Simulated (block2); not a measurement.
**DMRG/STO-3G run of RbF (SMILES [F][Rb])**

What is the vertical ionisation energy of RbF at DMRG/STO-3G? 

Program for the calculation: block2 0.5.4.

**1. The system as given**

RbF has 2 atoms, charge 0, and is taken as a singlet. SMILES: `[F][Rb]`. Geometry: a GFN2-xTB relaxation, a rough one for these elements and not checked as a minimum.

Bond lengths: F1–Rb2 2.198 Å.

**2. The energy at DMRG/STO-3G**

run_dmrg.py reads:

```python
import numpy as np
from pyscf import cc, dft, gto, mcscf, mp, scf
from pyblock2._pyscf.ao2mo import integrals as itg
from pyblock2.driver.core import DMRGDriver, SymmetryTypes

mol = gto.M(atom=[
    ("F", (0.000000, 0.000000, 0.000000)),
    ("Rb", (0.000000, 0.000000, 2.197590)),
], basis="sto-3g", verbose=3, max_memory=2000)
print("nao = %d" % (mol.nao))
mf = scf.RHF(mol)
mf.conv_tol = 1e-10
mf.max_cycle = 200
mf.kernel()
if not mf.converged:
    mf = mf.newton().run(mf.mo_coeff, mf.mo_occ)
print(f"E(HF) = {mf.e_tot:.10f}")
# MP2, CCSD and CCSD(T) with the same frozen core
ref = mf
pt = mp.MP2(ref, frozen=15).run()
mycc = cc.CCSD(ref, frozen=15)
mycc.max_cycle = 150
mycc.kernel()
print("E(MP2) = %.10f" % (pt.e_tot))
if mycc.converged:
    print("E(CCSD) = %.10f" % (mycc.e_tot))
    print(f"CCSD(T) total energy = {mycc.e_tot + mycc.ccsd_t():.10f}")
    print(f"T1 = {mycc.get_t1_diagnostic():.4f}")
# a few density functionals on the same geometry and basis
ks = dft.RKS(mol, xc="lda,vwn5").set(conv_tol=1e-9, verbose=3).run()
if ks.converged:
    print("E(SVWN5) = %.8f" % (ks.e_tot))
ks = dft.RKS(mol, xc="blyp").set(conv_tol=1e-9, verbose=3).run()
if ks.converged:
    print("E(BLYP) = %.8f" % (ks.e_tot))
ks = dft.RKS(mol, xc="hse06").set(conv_tol=1e-9, verbose=3).run()
if ks.converged:
    print("E(HSE06) = %.8f" % (ks.e_tot))
# CCSD natural orbitals
occ_no, mo = mcscf.addons.make_natural_orbitals(cc.CCSD(mf, frozen=15).run())
mf.mo_coeff = mo
ncas, n_elec, spin, ecore, h1e, g2e, orb_sym = itg.get_rhf_integrals(mf, ncore=15, ncas=12, pg_symm=False, g2e_symm=1)
driver = DMRGDriver(scratch="./tmp", symm_type=SymmetryTypes.SU2, stack_mem=1500 << 20, n_threads=1)
# order the orbitals along the chain
idx = driver.orbital_reordering(h1e, g2e, method="fiedler")
print("orbital order:", idx.tolist())
h1e = h1e[np.ix_(idx, idx)]
g2e = g2e[np.ix_(idx, idx, idx, idx)]
orb_sym = np.array(orb_sym)[idx]
driver.initialize_system(n_sites=ncas, n_elec=n_elec, spin=spin, orb_sym=orb_sym)
mpo = driver.get_qc_mpo(h1e=h1e, g2e=g2e, ecore=ecore, iprint=0)
occs = np.array([1.9] * 8 + [0.1] * 4)[idx]
ket = driver.get_random_mps(tag="GS", bond_dim=25, nroots=1, occs=occs)
bond_dims = [25] * 2 + [50] * 4 + [75] * 3 + [100] * 2
noises = [0.001] * 2 + [0.0001] * 4 + [0.0001] * 3 + [1e-05] * 2 + [0]
thrds = [1e-07] * 11
e = driver.dmrg(mpo, ket, n_sweeps=17, tol=1e-06, bond_dims=bond_dims, noises=noises, thrds=thrds, iprint=1)
ms, dws, es = driver.get_dmrg_results()
print("discarded weight = %.3e" % (dws[-1]))
print(f"total energy = {e:.10f}")
dm1 = driver.get_1pdm(ket)
print("natural occupations =", np.round(np.linalg.eigvalsh(dm1)[::-1], 5).tolist())
c_act = mf.mo_coeff[:, 15:27][:, idx]
dm_ao = c_act @ dm1 @ c_act.T + 2 * mf.mo_coeff[:, :15] @ mf.mo_coeff[:, :15].T
print("dipole moment (debye) =", np.round(scf.hf.dip_moment(mol, dm_ao, verbose=0), 4).tolist())
print(f"max block entropy = {max(driver.get_bipartite_entanglement(ket)):.4f}")
csf, coef = driver.get_csf_coefficients(ket, cutoff=0.05, iprint=1)
print("c0^2 = %.4f" % (np.max(np.abs(coef)) ** 2))
# FCI check
ci = mcscf.CASCI(mf, 12, (8, 8))
ci.fix_spin_(ss=0)
ci.fcisolver.conv_tol = 1e-10
ci.fcisolver.max_cycle = 200
ci.kernel()
print("E(FCI) = %.10f" % (ci.e_tot))
```

On the command line:

```console
python run_dmrg.py
```

Standard output:

```text
nao = 27
converged SCF energy = -3005.59951685647
E(HF) = -3005.5995168565
E(RMP2) = -3005.63739231747  E_corr = -0.0378754609949448
E(SCS-RMP2) = -3005.63905832527  E_corr = -0.0395414687975712
E(CCSD) = -3005.648050692911  E_corr = -0.04853383644008085
E(MP2) = -3005.6373923175
E(CCSD) = -3005.6480506929
CCSD(T) correction = -0.00441970435571344
CCSD(T) total energy = -3005.6524703973
T1 = 0.0348
converged SCF energy = -3002.74500625434
E(SVWN5) = -3002.74500625
converged SCF energy = -3007.26736797848
E(BLYP) = -3007.26736798
converged SCF energy = -3007.06512535955
E(HSE06) = -3007.06512536
E(CCSD) = -3005.648050692911  E_corr = -0.04853383644008085
orbital order: [11, 4, 1, 10, 9, 6, 5, 8, 7, 0, 3, 2]

Sweep =    0 | Direction =  forward | Bond dimension =   25 | Noise =  1.00e-03 | Dav threshold =  1.00e-07
Time elapsed =      0.330 | E =   -3005.6417256813 | DW = 1.97028e-06

[... 27 lines left out ...]
Sweep =   10 | Direction =  forward | Bond dimension =  100 | Noise =  1.00e-05 | Dav threshold =  1.00e-07
Time elapsed =     12.587 | E =   -3005.6522076786 | DE = -1.24e-06 | DW = 1.88475e-06

Sweep =   11 | Direction = backward | Bond dimension =  100 | Noise =  0.00e+00 | Dav threshold =  1.00e-07
Time elapsed =     14.250 | E =   -3005.6522136275 | DE = -5.95e-06 | DW = 1.82742e-06

Sweep =   12 | Direction =  forward | Bond dimension =  100 | Noise =  0.00e+00 | Dav threshold =  1.00e-07
Time elapsed =     16.156 | E =   -3005.6522136553 | DE = -2.78e-08 | DW = 1.82553e-06

discarded weight = 1.826e-06
total energy = -3005.6522136553
natural occupations = [1.99938, 1.99854, 1.99601, 1.99601, 1.99477, 1.99312, 1.99312, 1.89673, 0.10473, 0.01084, 0.01084, 0.00591]
dipole moment (debye) = [-0.0, -0.0, 4.6809]
max block entropy = 0.2771
mps center changed (temporarily)
DTRIE T =      0.002
Number of CSF =          2 (cutoff =      0.05)
Sum of weights of included CSF =    0.979541343009749

CSF          0 022002202222  =   -0.967146993081800
CSF          1 022002220222  =    0.210161929907827
c0^2 = 0.9354
CASCI E = -3005.65222146399  E(CI) = -61.5468782114513  S^2 = 0.0000000
E(FCI) = -3005.6522214640
```

Run time: 33 s. Hardware: 1 thread of Intel Xeon at 2.50GHz (Skylake/Cascade Lake), shared host; peak memory 0.34 GiB.

**3. The doublet cation: the energy at DMRG/STO-3G**

dmrg.py reads:

```python
import numpy as np
from pyscf import cc, dft, gto, mcscf, mp, scf
from pyblock2._pyscf.ao2mo import integrals as itg
from pyblock2.driver.core import DMRGDriver, SymmetryTypes

mol = gto.M(atom="""
F      0.00000000     0.00000000     0.00000000
Rb     0.00000000     0.00000000     4.15284323
""", basis="sto-3g", unit="bohr", charge=1, spin=1, verbose=3)
print("nao                            = %d" % (mol.nao))
mf = scf.ROHF(mol)
mf.conv_tol = 1e-10
mf.max_cycle = 200
mf.kernel()
if not mf.converged:
    mf = mf.newton().run(mf.mo_coeff, mf.mo_occ)
print(f"E(SCF)                         = {mf.e_tot:.10f}")
ref = scf.UHF(mol).run(mf.make_rdm1(), conv_tol=1e-10)
pt = mp.MP2(ref, frozen=15).run()
mycc = cc.CCSD(ref, frozen=15)
mycc.max_cycle = 150
mycc.kernel()
print(f"MP2 total energy               = {pt.e_tot:.10f}")
if mycc.converged:
    print("CCSD total energy              = %.10f" % (mycc.e_tot))
    print(f"CCSD(T) total energy           = {mycc.e_tot + mycc.ccsd_t():.10f}")
ks = dft.UKS(mol, xc="lda,vwn5").set(conv_tol=1e-9, verbose=3).run(mf.make_rdm1())
if ks.converged:
    print("E(SVWN5)                       = %.8f" % (ks.e_tot))
ks = dft.UKS(mol, xc="blyp").set(conv_tol=1e-9, verbose=3).run(mf.make_rdm1())
if ks.converged:
    print("E(BLYP)                        = %.8f" % (ks.e_tot))
ks = dft.UKS(mol, xc="hse06").set(conv_tol=1e-9, verbose=3).run(mf.make_rdm1())
if ks.converged:
    print(f"E(HSE06)                       = {ks.e_tot:.8f}")
occ_no, mo = mcscf.addons.make_natural_orbitals(mp.MP2(mf.to_uhf(), frozen=15).run())
mf.mo_coeff = mo
ncas, n_elec, spin, ecore, h1e, g2e, orb_sym = itg.get_rhf_integrals(mf, ncore=15, ncas=12, pg_symm=False, g2e_symm=1)
driver = DMRGDriver(scratch="./tmp", symm_type=SymmetryTypes.SU2, stack_mem=1500 << 20, n_threads=1)
idx = driver.orbital_reordering(h1e, g2e, method="fiedler")
print("orbital order:", idx.tolist())
h1e = h1e[np.ix_(idx, idx)]
g2e = g2e[np.ix_(idx, idx, idx, idx)]
orb_sym = np.array(orb_sym)[idx]
driver.initialize_system(n_sites=ncas, n_elec=n_elec, spin=spin, orb_sym=orb_sym)
mpo = driver.get_qc_mpo(h1e=h1e, g2e=g2e, ecore=ecore, iprint=0)
occs = np.array([1.9] * 7 + [1.0] * 1 + [0.1] * 4)[idx]
ket = driver.get_random_mps(tag="GS", bond_dim=50, nroots=1, occs=occs)
bond_dims = [50] * 3 + [100] * 2
noises = [0.0001] * 3 + [1e-05] * 2 + [0]
thrds = [1e-07] * 5
e = driver.dmrg(mpo, ket, n_sweeps=11, tol=1e-06, bond_dims=bond_dims, noises=noises, thrds=thrds, iprint=2)
ms, dws, es = driver.get_dmrg_results()
print("discarded weight               = %.3e" % (dws[-1]))
print("final energy                   = %.10f" % (e))
ci = mcscf.CASCI(mf, 12, (8, 7))
ci.fix_spin_(ss=0.75)
ci.fcisolver.conv_tol = 1e-10
ci.fcisolver.max_cycle = 200
ci.kernel()
print(f"E(FCI)                         = {ci.e_tot:.10f}")
```

On the command line:

```console
python dmrg.py
```

Standard output:

```text
nao                            = 27
converged SCF energy = -3005.61185089376
E(SCF)                         = -3005.6118508938
converged SCF energy = -3005.6119665066  <S^2> = 0.75023324  2S+1 = 2.0002332
E(UMP2) = -3005.62833837127  E_corr = -0.016371864673473
E(SCS-UMP2) = -3005.62842670982  E_corr = -0.0164602032222412
E(UCCSD) = -3005.631296354385  E_corr = -0.01932984778756487
MP2 total energy               = -3005.6283383713
CCSD total energy              = -3005.6312963544
UCCSD(T) correction = -0.000213073926310728
CCSD(T) total energy           = -3005.6315094283

WARN: HOMO -0.347451007010226 >= LUMO -0.347451007010219

WARN: HOMO -0.402789766278175 >= LUMO -0.402046912701191

WARN: HOMO -0.40225063096432 >= LUMO -0.401959644052315

WARN: HOMO -0.401758722358508 >= LUMO -0.401707303099343

WARN: HOMO -0.400934820915114 >= LUMO -0.40052901234341

[... 24 lines left out ...]
WARN: HOMO -0.402349719105652 >= LUMO -0.401764576447874
[... 35 lines left out ...]
WARN: HOMO -0.402235830049183 >= LUMO -0.401413490156534
[... 49 lines left out ...]
 <-- Site =   10-  11 .. Mmps =    3 Ndav =   1 E =  -3005.6305785279 Error = 0.00e+00 FLOPS = 1.25e+08 Tdav = 0.00 T = 0.01
[... 26 lines left out ...]
 --> Site =    7-   8 .. Mmps =   50 Ndav =   3 E =  -3005.6344028602 Error = 3.34e-08 FLOPS = 1.71e+09 Tdav = 0.01 T = 0.09
[... 35 lines left out ...]
 --> Site =    3-   4 .. Mmps =  100 Ndav =   1 E =  -3005.6344394715 Error = 7.23e-10 FLOPS = 3.15e+09 Tdav = 0.01 T = 0.20
[... 21 lines left out ...]
 <-- Site =    5-   6 .. Mmps =  100 Ndav =   2 E =  -3005.6344409749 Error = 9.67e-08 FLOPS = 4.56e+09 Tdav = 0.08 T = 0.80
 <-- Site =    4-   5 .. Mmps =  100 Ndav =   2 E =  -3005.6344407317 Error = 1.49e-08 FLOPS = 4.92e+09 Tdav = 0.05 T = 0.32
 <-- Site =    3-   4 .. Mmps =  100 Ndav =   1 E =  -3005.6344406684 Error = 2.46e-19 FLOPS = 3.40e+09 Tdav = 0.01 T = 0.20
 <-- Site =    2-   3 .. Mmps =   58 Ndav =   1 E =  -3005.6344406684 Error = 1.02e-20 FLOPS = 1.01e+09 Tdav = 0.01 T = 0.13
 <-- Site =    1-   2 .. Mmps =   23 Ndav =   1 E =  -3005.6344406684 Error = 1.81e-20 FLOPS = 4.65e+08 Tdav = 0.00 T = 0.04
 <-- Site =    0-   1 .. Mmps =   11 Ndav =   1 E =  -3005.6344406684 Error = 2.44e-20 FLOPS = 4.96e+07 Tdav = 0.00 T = 0.02
[... 8 lines left out ...]
discarded weight               = 9.669e-08
final energy                   = -3005.6344409749
CASCI E = -3005.63152333232  E(CI) = -61.5248895974814  S^2 = 0.7500000
E(FCI)                         = -3005.6315233323
```

Run time: 34 s. Hardware: 1 thread of Intel Xeon at 2.50GHz (Skylake/Cascade Lake), shared host; peak memory 0.35 GiB.

**4. Outcome**

Level: DMRG/STO-3G, 15 core orbitals frozen.

```
                                                                   quantity           value
                                           run 1, DMRG/STO-3G: total energy  -3005.65221 Eh
run 1, DMRG/STO-3G: dipole moment (of the density that the program reports)          4.68 D
                         run 1, DMRG/STO-3G: T1 diagnostic of the CCSD step           0.035
                                               doublet cation: total energy  -3005.63444 Eh
                         vertical ionisation energy (to the doublet cation)        0.484 eV
```

The vertical ionisation energy comes to 0.48 eV (11.2 kcal/mol). In a minimal basis such a difference can be off by several eV, whatever the method. The T1 diagnostic (run 1, DMRG/STO-3G) of 0.035 is above the customary mark for such species, so a single reference may not serve. Relativity is left out (run 1, DMRG/STO-3G) although the molecule holds a heavy atom. Relativity is left out (doublet cation) although the molecule holds a heavy atom.
